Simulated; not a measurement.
# A two-dimensional sheet of Zr₂CCl₂ of the M2XT2-fcc type: a line through a two-coordinate scan, part 2 of 2

How does the energy of a two-dimensional sheet of Zr₂CCl₂ of the M2XT2-fcc type (5 atoms in the cell) vary with lattice constant a of the sheet (both vectors scaled alike), at thickness: height of Cl4 above Cl5, all heights scaled alike = 5.871 Å?

DFT PBE+D3(BJ), scalar-relativistic, plane waves, PAW. The steps go on from the part before.

## 8. Variant: hubbard.sites [{species: Zr, l: d, u_eff: 3.0}], hubbard.double_counting amf, spin_polarized true

The input, input.yaml:

```yaml
crystal:
  lattice:
    - [3.41, 0.0, 0.0]
    - [-1.705, 2.9531466269, 0.0]
    - [0.0, 0.0, 36.3616797528]
  atoms:
    - { symbol: Zr, position: [0.3333333333, 0.6666666667, 0.4998502566] }
    - { symbol: Zr, position: [0.6666666667, 0.3333333333, 0.4352000555] }
    - { symbol: C, position: [0.0, 0.0, 0.467525156] }
    - { symbol: Cl, position: [0.6666666667, 0.3333333333, 0.5482557499] }
    - { symbol: Cl, position: [0.3333333333, 0.6666666667, 0.3867945622] }
  periodic: [true, true, false]
basis:
  ecutwfc: 420
kpoints:
  mp_grid: { grid: [12, 12, 1] }
hamiltonian:
  xc: pbe
  dispersion: d3bj
  hubbard: { sites: [{ species: Zr, l: d, u_eff: 3.0 }], double_counting: amf }
scf:
  occupations: { method: gaussian, width: 0.1 }
output:
  forces: true
  eigenvalues: true
  stress: true
magnetization:
  spin_polarized: true
```

Started as:

```bash
$ dft run input.yaml --threads 1 --pin off --max-ram 3072MiB --backend cpu --events-out ev --progress --plain --runs-dir out
```

The program printed, cut to the lines that bear on the results:

```text
Warning: RAYON_NUM_THREADS=1 ignored (pool sized by the plan → 1); use --threads N
Zr: projections on atomic orbitals take those of the free atom [Ar 3d10] 4s2 4p6 4d2 5s2, of charge +0.00 (hamiltonian.pseudopotentials.projection_atoms); the dataset's partial waves leave at most 4.4e-6 of an orbital's norm unspanned inside its sphere
C: projections on atomic orbitals take those of the free atom [He] 2s2 2p2, of charge +0.00 (hamiltonian.pseudopotentials.projection_atoms); the dataset's partial waves leave at most 3.7e-9 of an orbital's norm unspanned inside its sphere
Cl: projections on atomic orbitals take those of the free atom [Ne] 3s2 3p5, of charge +0.00 (hamiltonian.pseudopotentials.projection_atoms); the dataset's partial waves leave at most 2.1e-7 of an orbital's norm unspanned inside its sphere
band count auto-derived: 28 (N_el = 42.0; filled up to band 21; 26 by the electrons, moments and atoms)
[...]
Free energy (F): -10786.591604 eV
[...]
E sigma→0 (E₀):  -10786.589500 eV
Entropy (-TS):   -0.004209 eV (-0.842 meV/atom)
Fermi energy:    -4.288118 eV
[...]
DFT+U double counting: amf (around mean field; hamiltonian.hubbard.double_counting)
--- Forces (eV/Å), atoms counted from 1 ---
  atom   1  Zr     0.00000000    -0.00000000     0.24377308
  atom   2  Zr    -0.00000000     0.00000000    -0.24377308
  atom   3  C     -0.00000000    -0.00000000     0.00000000
  atom   4  Cl     0.00000000     0.00000000     0.29159268
  atom   5  Cl    -0.00000000    -0.00000000    -0.29159268
[...]
--- 2D stress c σ (N/m, compression-positive) ---
        1.314108       0.000000       0.000000
        0.000000       1.314108       0.000000
        0.000000       0.000000       0.000000
  P = ½ c Tr σ = 1.3141 N/m
--- Band table (eV; the first three rows and the last of 38) ---
[...]
  the weakly bound empty levels are not read free of the cell's end (hubbard_term)
Occupation matrices written to <dir>
```

Wall time 25 s (1 thread of Arm Neoverse V2, shared host); peak memory 0.81 GiB.

```
    run     ending                                        energy change  gap (eV)  force (eV/Å)  cycles  time
 step 7  converged                                                    0      0.00          0.28       7  10 s
variant  converged  -1.3 meV/atom (U changed: no physical gain or loss)      0.00          0.29      13  25 s
```

Changing the Hubbard U and spin polarisation moves the energy by -1.3 meV/atom. The U term adds an energy of its own, so the shift says nothing about which run is better. Cost: 13 SCF cycles against 7, 25 s against 10 s.

## 9. Point (3.456 Å, 5.871 Å)

The input, input.yaml:

```yaml
crystal:
  lattice:
    - [3.456, 0.0, 0.0]
    - [-1.728, 2.9929837955, 0.0]
    - [0.0, 0.0, 36.3616797528]
  atoms:
    - { symbol: Zr, position: [0.3333333333, 0.6666666667, 0.4998502566] }
    - { symbol: Zr, position: [0.6666666667, 0.3333333333, 0.4352000555] }
    - { symbol: C, position: [0.0, 0.0, 0.467525156] }
    - { symbol: Cl, position: [0.6666666667, 0.3333333333, 0.5482557499] }
    - { symbol: Cl, position: [0.3333333333, 0.6666666667, 0.3867945622] }
  periodic: [true, true, false]
basis:
  ecutwfc: 420
kpoints:
  mp_grid: { grid: [12, 12, 1] }
hamiltonian:
  xc: pbe
  dispersion: d3bj
scf:
  occupations: { method: gaussian, width: 0.1 }
output:
  forces: true
  stress: true
  eigenvalues: true
```

Started as:

```bash
$ dft run input.yaml --threads 1 --pin off --max-ram 3072MiB --backend cpu --events-out ev --progress --plain --runs-dir out
```

The program printed, cut to the lines that bear on the results:

```text
Warning: RAYON_NUM_THREADS=1 ignored (pool sized by the plan → 1); use --threads N
[...]
Pseudopotentials: kind: paw
Pseudopotential: Zr, paw, valence charge 12, recommended cutoff 420 eV (normal), Zr.paw
Pseudopotential: C, paw, valence charge 4, recommended cutoff 420 eV (normal), C.paw
Pseudopotential: Cl, paw, valence charge 7, recommended cutoff 420 eV (normal), Cl.paw
Functional definition: PBE
[...]
Crystal: 5 atoms, lattice volume = 376.116 Å³
Basis set: ecut = 420 eV, 7303 PW (Γ), exchange–correlation on 48×48×500 points (8 copies of the dense FFT grid, shifted against one another)
Bands: 26, of which v1, the nominal top of the filled ones, is band 21 counted from 1 (20 counted from 0)
Symmetry: 12 space group operations
Space group: P-3m1 (ITA 164), of the structure as read, at distance tolerance 7.2e-5 Å
k-points: 19 of 144
[...]
SCF iter   1: F=—  HF=-10786.582206 eV  |F-HF|=—  |Δ(HF+E_count)|=         —  Δρ=1.83e-3  dr2=4.24e-2  ethr=1.77e-3  ⟨swp⟩=10.5  Hψ=3511  notcnv=0
[...]
SCF iter   7: F=-10786.576856 eV  HF=-10786.576856 eV  |F-HF|=8.56e-8  |Δ(HF+E_count)|=   4.19e-7  Δρ=1.89e-6  dr2=9.53e-9  ethr=2.38e-10  ⟨swp⟩=15.0  Hψ=3269  notcnv=0
[...]
SCF converged after 7 iterations
Free energy (F): -10786.576856 eV
[...]
E sigma→0 (E₀):  -10786.574686 eV
Entropy (-TS):   -0.004340 eV (-0.868 meV/atom)
Fermi energy:    -4.317422 eV
[...]
--- Forces (eV/Å), atoms counted from 1 ---
  atom   1  Zr     0.00000000     0.00000000     0.09554210
  atom   2  Zr    -0.00000000    -0.00000000    -0.09554210
  atom   3  C      0.00000000    -0.00000000     0.00000000
  atom   4  Cl     0.00000000    -0.00000000     0.12614235
  atom   5  Cl    -0.00000000     0.00000000    -0.12614235
[...]
--- 2D stress c σ (N/m, compression-positive) ---
       -2.208579       0.000000       0.000000
        0.000000      -2.208579       0.000000
        0.000000       0.000000       0.000000
  P = ½ c Tr σ = -2.2086 N/m
--- Band table (eV; the first three rows and the last of 19) ---
[... band rows left out ...]
[...]
```

It took 10 s on 1 thread of Arm Neoverse V2, shared host; peak memory 0.57 GiB.

From the log: work function 4.32 eV.

## 10. Grid point (3.501 Å, 5.871 Å)

Changes to input.yaml since step 9:

```diff
@@ -2,4 +2,4 @@
   lattice:
-    - [3.456, 0.0, 0.0]
-    - [-1.728, 2.9929837955, 0.0]
+    - [3.501, 0.0, 0.0]
+    - [-1.7505, 3.0319549386, 0.0]
     - [0.0, 0.0, 36.3616797528]
```

Started as:

```bash
$ dft run input.yaml --threads 1 --pin off --max-ram 3072MiB --backend cpu --events-out ev --progress --plain --runs-dir out
```

The program printed, cut to the lines that bear on the results:

```text
[...]
SCF converged after 7 iterations
Free energy (F): -10786.513041 eV
[...]
E sigma→0 (E₀):  -10786.510675 eV
Entropy (-TS):   -0.004732 eV (-0.946 meV/atom)
Fermi energy:    -4.375572 eV
[...]
--- Forces (eV/Å), atoms counted from 1 ---
  atom   1  Zr     0.00000000    -0.00000000    -0.02989379
  atom   2  Zr     0.00000000     0.00000000     0.02989379
  atom   3  C     -0.00000000    -0.00000000     0.00000000
  atom   4  Cl    -0.00000000     0.00000000    -0.01031503
  atom   5  Cl    -0.00000000    -0.00000000     0.01031503
[...]
--- 2D stress c σ (N/m, compression-positive) ---
       -5.264496       0.000000       0.000000
        0.000000      -5.264496       0.000000
        0.000000       0.000000       0.000000
  P = ½ c Tr σ = -5.2645 N/m
--- Band table (eV; the first three rows and the last of 19) ---
  k-point 0: bands = ["-53.7380", "-53.6313", "-32.1687", "-31.6185", "-31.6185", "-31.5849", "-31.5046", "-31.5046", "-21.4339", "-21.3806", "-15.0202", "-10.7707", "-9.6832", "-8.9563", "-8.9563", "-8.4939", "-8.4939", "-7.7351", "-7.0367", "-7.0367", "-4.4400", "-4.4400", "-3.5352", [...]
[...]
```

Wall time 10 s (1 thread of Arm Neoverse V2, shared host); peak memory 0.58 GiB.

From the log: work function 4.38 eV.

## 11. Grid point (3.547 Å, 5.871 Å)

Changes to input.yaml since step 10:

```diff
@@ -2,4 +2,4 @@
   lattice:
-    - [3.501, 0.0, 0.0]
-    - [-1.7505, 3.0319549386, 0.0]
+    - [3.547, 0.0, 0.0]
+    - [-1.7735, 3.0717921072, 0.0]
     - [0.0, 0.0, 36.3616797528]
```

Started as:

```bash
$ dft run input.yaml --threads 1 --pin off --max-ram 3072MiB --backend cpu --events-out ev --progress --plain --runs-dir out
```

The program printed, cut to the lines that bear on the results:

```text
Warning: RAYON_NUM_THREADS=1 ignored (pool sized by the plan → 1); use --threads N
[...]
Pseudopotentials: kind: paw
Pseudopotential: Zr, paw, valence charge 12, recommended cutoff 420 eV (normal), Zr.paw
Pseudopotential: C, paw, valence charge 4, recommended cutoff 420 eV (normal), C.paw
Pseudopotential: Cl, paw, valence charge 7, recommended cutoff 420 eV (normal), Cl.paw
Functional definition: PBE
[...]
Crystal: 5 atoms, lattice volume = 396.184 Å³
Basis set: ecut = 420 eV, 7687 PW (Γ), exchange–correlation on 48×48×500 points (8 copies of the dense FFT grid, shifted against one another)
Bands: 26, of which v1, the nominal top of the filled ones, is band 21 counted from 1 (20 counted from 0)
Symmetry: 12 space group operations
Space group: P-3m1 (ITA 164), of the structure as read, at distance tolerance 7.3e-5 Å
k-points: 19 of 144
[...]
SCF iter   1: F=—  HF=-10786.397704 eV  |F-HF|=—  |Δ(HF+E_count)|=         —  Δρ=1.71e-3  dr2=2.36e-2  ethr=1.77e-3  ⟨swp⟩=10.2  Hψ=3390  notcnv=0
[...]
SCF iter   7: F=-10786.396113 eV  HF=-10786.396113 eV  |F-HF|=9.76e-8  |Δ(HF+E_count)|=   4.53e-7  Δρ=1.93e-6  dr2=1.02e-8  ethr=2.38e-10  ⟨swp⟩=13.7  Hψ=3085  notcnv=0
[...]
SCF converged after 7 iterations
Free energy (F): -10786.396113 eV
[...]
E sigma→0 (E₀):  -10786.393410 eV
Entropy (-TS):   -0.005406 eV (-1.081 meV/atom)
Fermi energy:    -4.438174 eV
[...]
--- Forces (eV/Å), atoms counted from 1 ---
  atom   1  Zr     0.00000000     0.00000000    -0.14210319
  atom   2  Zr    -0.00000000    -0.00000000     0.14210319
  atom   3  C      0.00000000     0.00000000     0.00000000
  atom   4  Cl     0.00000000    -0.00000000    -0.13777619
  atom   5  Cl     0.00000000     0.00000000     0.13777619
[...]
--- 2D stress c σ (N/m, compression-positive) ---
       -8.015188       0.000000       0.000000
        0.000000      -8.015188       0.000000
        0.000000       0.000000       0.000000
  P = ½ c Tr σ = -8.0152 N/m
--- Band table (eV; the first three rows and the last of 19) ---
[... band rows left out ...]
[...]
```

Run time: 11 s. Hardware: 1 thread of Arm Neoverse V2, shared host; peak memory 0.58 GiB.

This gives work function 4.44 eV.

## 12. What came out

What follows sums up all 2 parts.

```
lattice constant a of the sheet (both vectors scaled alike) (Å)  step  energy (meV/atom)  slope (meV/atom per Å)  work function of the top face (eV)
                                                          3.274     3                 74                   −1038                                4.14
                                                          3.319     4                 35                    −698                                4.18
                                                          3.365     5                 11                    −381                                4.22
                                                          3.410     7                  0                     −98                                4.26
                                                          3.456     9                1.6                     165                                4.32
                                                          3.501    10                 14                     398                                4.38
                                                          3.547    11                 38                     615                                4.44
```

Energies count from the lowest point of the line. Slopes come from the forces (and the stress, where the cell changes), not from differences of energies.

```
                                                                                                                                run        outcome
                                           step 6, run with occupations.method methfessel_paxton, n_extra_bands 32 (against step 5)   0.0 meV/atom
step 8, run with hubbard.sites [{species: Zr, l: d, u_eff: 3.0}], hubbard.double_counting amf, spin_polarized true (against step 7)  -1.3 meV/atom
```

The lowest point of the line is at 3.410 Å. A fit to energies and slopes at the lowest point and its two neighbours puts the minimum at 3.4267 Å, with a curvature of about 5800 meV/atom per Å². The highest point computed, at 3.274 Å, lies 74 meV/atom above the lowest. This is one cut through a surface in two coordinates; the map's lowest point lies off it.
